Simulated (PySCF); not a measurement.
# C3H6BP: NMR shifts, electronic excitations and K edges in gas and solvents, part 2 of 2

PySCF 2.14.0. Atoms count from 0. Earlier steps stand in the parts before.

**6. Excited states and response: PBE0/def2-SVPD in acetonitrile**

Job settings and geometry (Å):

```
{"job": {"kind": "uv", "xc": "PBE0", "basis": "def2-SVPD", "solvent": "acetonitrile", "nstates": 6, "ntriplets": 0}, "charge": 0, "multiplicity": 1}
C     -2.362089     0.892855     0.520930
C     -1.093019     0.226694     0.311912
C     -0.021784    -0.338832     0.140872
B      1.304658    -1.020153    -0.053696
P      2.787658    -0.109324    -0.781323
H     -2.423320     1.269920     1.554752
H     -2.479762     1.755356    -0.153643
H     -3.210149     0.207859     0.365037
H      1.418262    -2.211707     0.119422
H      2.712597     1.164774    -0.157009
H      3.857578    -0.666314    -0.030269
```

With the program's defaults for keys left out, this is: TDDFT PBE0/def2-SVPD, vertical, IEF-PCM acetonitrile (non-equilibrium linear response), core orbitals frozen in the response.

What it wrote:

```text
coarse grid: 9688 points
cycle   1  E = -483.4719340291  dE =  3.079e-01  |g| = 3.085e-01  |ddm| = 9.035e+00
cycle   2  E = -483.4608211138  dE =  1.111e-02  |g| = 3.745e-01  |ddm| = 1.559e+00
cycle   3  E = -483.4969177798  dE = -3.610e-02  |g| = 1.213e-01  |ddm| = 7.960e-01
cycle   4  E = -483.5006714288  dE = -3.754e-03  |g| = 2.253e-02  |ddm| = 1.923e-01
cycle   5  E = -483.5008188071  dE = -1.474e-04  |g| = 5.647e-03  |ddm| = 5.384e-02
cycle   6  E = -483.5008290980  dE = -1.029e-05  |g| = 1.254e-03  |ddm| = 1.867e-02
cycle   7  E = -483.5008295498  dE = -4.517e-07  |g| = 3.179e-04  |ddm| = 4.665e-03
final grid: 88992 points
cycle   8  E = -483.5609351231  dE = -1.875e-05  |g| = 5.191e-03  |ddm| = 1.050e-01
cycle   9  E = -483.5609351344  dE = -1.134e-08  |g| = 5.236e-03  |ddm| = 2.410e-02
cycle  10  E = -483.5609433469  dE = -8.213e-06  |g| = 6.202e-04  |ddm| = 1.070e-02
cycle  11  E = -483.5609434403  dE = -9.335e-08  |g| = 1.689e-04  |ddm| = 1.132e-03
cycle  12  E = -483.5609434483  dE = -8.066e-09  |g| = 2.070e-05  |ddm| = 2.898e-04
cycle  13  E = -483.5609434485  dE = -1.750e-10  |g| = 6.079e-06  |ddm| = 1.353e-04
converged SCF energy = -483.5609434485

Static polarisability (au): isotropic 119.460, principal 82.086 98.587 177.707

Singlet excitations
state   eV       nm        f      main configurations
  1   3.6600    338.8   0.02724   H->L 0.77, H-1->L 0.22
  2   4.5751    271.0   0.25302   H-1->L 0.75, H->L 0.21
  3   5.4082    229.3   0.05236   H-2->L 0.85
  4   6.2500    198.4   0.01093   H-3->L 0.91
  5   6.3224    196.1   0.09316   H->L+1 0.86
  6   6.6145    187.4   0.02440   H->L+2 0.70, H->L+3 0.11
```

Run time: 11 s. Hardware: 1 thread of Arm Neoverse V1, shared host; peak memory 0.74 GiB.

Key values: HOMO -7.09 eV, LUMO -2.05 eV; lowest singlet 3.66 eV.

**7. Ultraviolet spectrum: PBE0/def2-SVPD in chloroform**

Same as in step 6 but for these lines:

```diff
@@ -1,2 +1,2 @@
-{"job": {"kind": "uv", "xc": "PBE0", "basis": "def2-SVPD", "solvent": "acetonitrile", "nstates": 6, "ntriplets": 0}, "charge": 0, "multiplicity": 1}
+{"job": {"kind": "uv", "xc": "PBE0", "basis": "def2-SVPD", "solvent": "chloroform", "nstates": 6, "ntriplets": 0}, "charge": 0, "multiplicity": 1}
 C     -2.362089     0.892855     0.520930
```

Level: TDDFT PBE0/def2-SVPD, vertical, IEF-PCM chloroform (non-equilibrium linear response), core orbitals frozen in the response.

What it wrote:

```text
coarse grid: 9688 points
cycle   1  E = -483.4696406865  dE =  3.101e-01  |g| = 3.122e-01  |ddm| = 9.033e+00
cycle   2  E = -483.4550392465  dE =  1.460e-02  |g| = 3.931e-01  |ddm| = 1.577e+00
cycle   3  E = -483.4949839913  dE = -3.994e-02  |g| = 1.284e-01  |ddm| = 8.274e-01
cycle   4  E = -483.4992292731  dE = -4.245e-03  |g| = 2.345e-02  |ddm| = 2.016e-01
cycle   5  E = -483.4993884078  dE = -1.591e-04  |g| = 6.027e-03  |ddm| = 5.570e-02
cycle   6  E = -483.4994000443  dE = -1.164e-05  |g| = 1.277e-03  |ddm| = 1.896e-02
cycle   7  E = -483.4994004900  dE = -4.456e-07  |g| = 3.125e-04  |ddm| = 4.997e-03
final grid: 88992 points
cycle   8  E = -483.5595104573  dE = -1.857e-05  |g| = 5.230e-03  |ddm| = 1.050e-01
cycle   9  E = -483.5595099578  dE =  4.996e-07  |g| = 5.402e-03  |ddm| = 2.415e-02
cycle  10  E = -483.5595187838  dE = -8.826e-06  |g| = 7.520e-04  |ddm| = 1.091e-02
cycle  11  E = -483.5595189234  dE = -1.396e-07  |g| = 1.731e-04  |ddm| = 1.302e-03
cycle  12  E = -483.5595189318  dE = -8.445e-09  |g| = 3.283e-05  |ddm| = 3.078e-04
cycle  13  E = -483.5595189322  dE = -3.845e-10  |g| = 1.110e-05  |ddm| = 1.154e-04
converged SCF energy = -483.5595189322

Static polarisability (au): isotropic 108.691, principal 73.228 88.556 164.290

Singlet excitations
state   eV       nm        f      main configurations
  1   3.6548    339.2   0.02958   H->L 0.77, H-1->L 0.21
  2   4.5560    272.1   0.26226   H-1->L 0.75, H->L 0.20
  3   5.3943    229.8   0.05472   H-2->L 0.85
  4   6.2511    198.3   0.00960   H-3->L 0.89
  5   6.2962    196.9   0.10074   H->L+1 0.85
  6   6.5859    188.3   0.02571   H->L+2 0.68, H->L+3 0.14
```

Run time: 11 s. Hardware: 1 thread of Arm Neoverse V1, shared host; peak memory 0.74 GiB.

Key values: HOMO -7.06 eV, LUMO -2.01 eV; lowest singlet 3.65 eV.

**8. K-edge absorption: BHandHLYP/def2-SVPD+aug-pcX-1+pcseg-1**

Same as in step 7 but for these lines:

```diff
@@ -1,2 +1,2 @@
-{"job": {"kind": "uv", "xc": "PBE0", "basis": "def2-SVPD", "solvent": "chloroform", "nstates": 6, "ntriplets": 0}, "charge": 0, "multiplicity": 1}
+{"job": {"kind": "xas", "xc": "BHandHLYP", "basis": {"default": "aug-pcX-1", "H": "pcseg-1", "P": "def2-SVPD"}}, "charge": 0, "multiplicity": 1}
 C     -2.362089     0.892855     0.520930
```

Method: core-valence-separated TDA BHandHLYP/aug-pcX-1 H:pcseg-1 P:def2-SVPD, K edges, non-relativistic, gas phase.

What it wrote:

```text
coarse grid: 9688 points
cycle   1  E = -483.7741300174  dE =  4.270e-01  |g| = 3.079e-01  |ddm| = 4.277e+00
cycle   2  E = -483.7827380648  dE = -8.608e-03  |g| = 3.000e-01  |ddm| = 1.104e+00
cycle   3  E = -483.8035695240  dE = -2.083e-02  |g| = 1.008e-01  |ddm| = 3.903e-01
cycle   4  E = -483.8059448669  dE = -2.375e-03  |g| = 3.521e-02  |ddm| = 1.646e-01
cycle   5  E = -483.8062912399  dE = -3.464e-04  |g| = 3.848e-03  |ddm| = 5.922e-02
cycle   6  E = -483.8062970553  dE = -5.815e-06  |g| = 1.398e-03  |ddm| = 9.442e-03
final grid: 88992 points
cycle   7  E = -483.8588946669  dE = -4.664e-05  |g| = 2.170e-03  |ddm| = 3.856e-02
cycle   8  E = -483.8588947359  dE = -6.903e-08  |g| = 1.808e-03  |ddm| = 5.582e-03
cycle   9  E = -483.8588955319  dE = -7.960e-07  |g| = 7.151e-04  |ddm| = 2.649e-03
cycle  10  E = -483.8588956518  dE = -1.199e-07  |g| = 2.545e-04  |ddm| = 9.071e-04
cycle  11  E = -483.8588956703  dE = -1.844e-08  |g| = 3.346e-05  |ddm| = 3.038e-04
cycle  12  E = -483.8588956719  dE = -1.616e-09  |g| = 2.032e-05  |ddm| = 1.228e-04
cycle  13  E = -483.8588956722  dE = -2.934e-10  |g| = 3.489e-06  |ddm| = 5.443e-05
converged SCF energy = -483.8588956722

B K edge
   eV          f      from atoms
  185.891   0.08112   B3
  190.984   0.01168   B3
  191.479   0.00519   B3
  191.730   0.00292   B3
  191.993   0.00358   B3
  192.198   0.00345   B3
  192.458   0.00648   B3
  192.688   0.01017   B3

C K edge
   eV          f      from atoms
  282.164   0.02752   C2
  282.250   0.04353   C1
  283.179   0.05951   C2
  284.225   0.05635   C1
  285.117   0.05395   C2
  285.158   0.00040   C0
  285.646   0.00070   C2
  286.031   0.00359   C0
  286.347   0.00092   C1
  286.520   0.00223   C2
  286.608   0.02366   C0
  286.664   0.00053   C2
  286.950   0.00111   C2
  287.019   0.03664   C0
  287.136   0.00355   C2
  287.254   0.00133   C2
```

Wall time 9.8 s (1 thread of Arm Neoverse V1, shared host); peak memory 0.77 GiB.

**9. Run by run: NMR shifts**

Shifts (ppm) of some atoms, chosen among heavy atoms and hydrogens apart, means over like atoms, with basis size and wall time:

| run | C1 | C2 | C0 | H9 | H5 | B3 | P4 | functions | time |
| --- | --- | --- | --- | --- | --- | --- | --- | --- | --- |
| PBE0/pcSseg-1 in acetonitrile | 162.2 | 95.3 | 8.9 | 3.68 | 2.57 | 72.3 | 120.9 | 122 | 8.7 s |
| PBE0/pcSseg-1 in chloroform | 160.5 | 95.5 | 8.7 | 3.61 | 2.52 | 72.1 | 120.3 | 122 | 7 s |

The continuum's effect on the ground state:

| solvent | ε | polarisation energy (Eh) | μ (D) |
| --- | --- | --- | --- |
| chloroform | 4.71 | -0.0045 | 2.74 |
| acetonitrile | 35.69 | -0.0065 | 2.90 |

**10. Comparing the runs: electronic excitations**

Excitations and ground-state properties, with basis size and wall time:

| run | lowest singlet (eV) | brightest (eV) | f | gap (eV) | α (Å³) | μ (D) | functions | time |
| --- | --- | --- | --- | --- | --- | --- | --- | --- |
| PBE0/def2-SVPD | 3.67 | 4.64 | 0.191 | 5.03 | 12.70 | 2.15 | 152 | 13 s |
| PBE0/def2-SVPD in acetonitrile | 3.66 | 4.58 | 0.253 | 5.05 | 17.70 | 2.80 | 152 | 11 s |
| PBE0/def2-SVPD in chloroform | 3.65 | 4.56 | 0.262 | 5.04 | 16.11 | 2.63 | 152 | 11 s |

The continuum's effect on the ground state:

| solvent | ε | polarisation energy (Eh) | μ (D) |
| --- | --- | --- | --- |
| chloroform | 4.71 | -0.0042 | 2.63 |
| acetonitrile | 35.69 | -0.0061 | 2.80 |

**11. Summary of results**

The summary covers parts 1 to 2.

```
                                                                            quantity                                                  value
                                                                         point group                                                     C1
                                                rotational constants (main isotopes)                                  18.11, 1.33, 1.25 GHz
                                ¹³C shifts against TMS (PBE0/pcSseg-1, acetonitrile)                                   162.2, 95.3, 8.9 ppm
¹H shifts against TMS (PBE0/pcSseg-1, acetonitrile, means over atoms taken as alike)                                   7.45, 3.68, 2.57 ppm
                           ¹¹B shifts against BF3·OEt2 (PBE0/pcSseg-1, acetonitrile)                                               72.3 ppm
                                ³¹P shifts against PH3 (PBE0/pcSseg-1, acetonitrile)                                              120.9 ppm
                                                     lowest singlet (PBE0/def2-SVPD)                            3.67 eV (338 nm), f = 0.019
                                            brightest single state of those computed                            state 2, 4.64 eV, f = 0.191
                                                                            B K edge  first line 185.89 eV, strongest 185.89 eV (f = 0.081)
                                                                            C K edge  first line 282.16 eV, strongest 283.18 eV (f = 0.060)
                                                            range of the shift of C1                                     160.5 to 162.2 ppm
                                                         range of the lowest singlet                                        3.65 to 3.67 eV
```

What this shows: Relaxing lowered the energy by 0.178 eV in 5 steps; the close pair that moved most is B3–H8, from 1.170 to 1.209 Å. At PBE0/pcSseg-1: Shielding is most anisotropic at C2 (span 283 ppm, paramagnetic term -166 ppm). The lowest singlet, at 3.67 eV, is HOMO→LUMO 0.73, HOMO−1→LUMO 0.25 and is weak; of the 6 states computed, the strongest absorption comes from state 2 at 4.64 eV. At the B edge the strongest single line lifts a 1s electron of B3 into LUMO (weight 0.88), and it is the first line. At the C edge the strongest single line lifts a 1s electron of C2 into several orbitals, led by LUMO+8 (weight 0.28), 1.0 eV above the first line. Absolute edge energies from this method are off by several eV; spacings are better. Across the 2 runs the shift of C1 moves most, between 160.5 (PBE0/pcSseg-1 in chloroform) and 162.2 ppm (PBE0/pcSseg-1 in acetonitrile). The continuum holds electrostatics alone: no hydrogen bonds to the solvent, and the gas-phase geometry is kept. The lowest singlet runs from 3.65 eV (PBE0/def2-SVPD in chloroform) to 3.67 eV (PBE0/def2-SVPD), while the orbital gap spans 5.03 to 5.05 eV. The lowest state need not be the same one in every run.
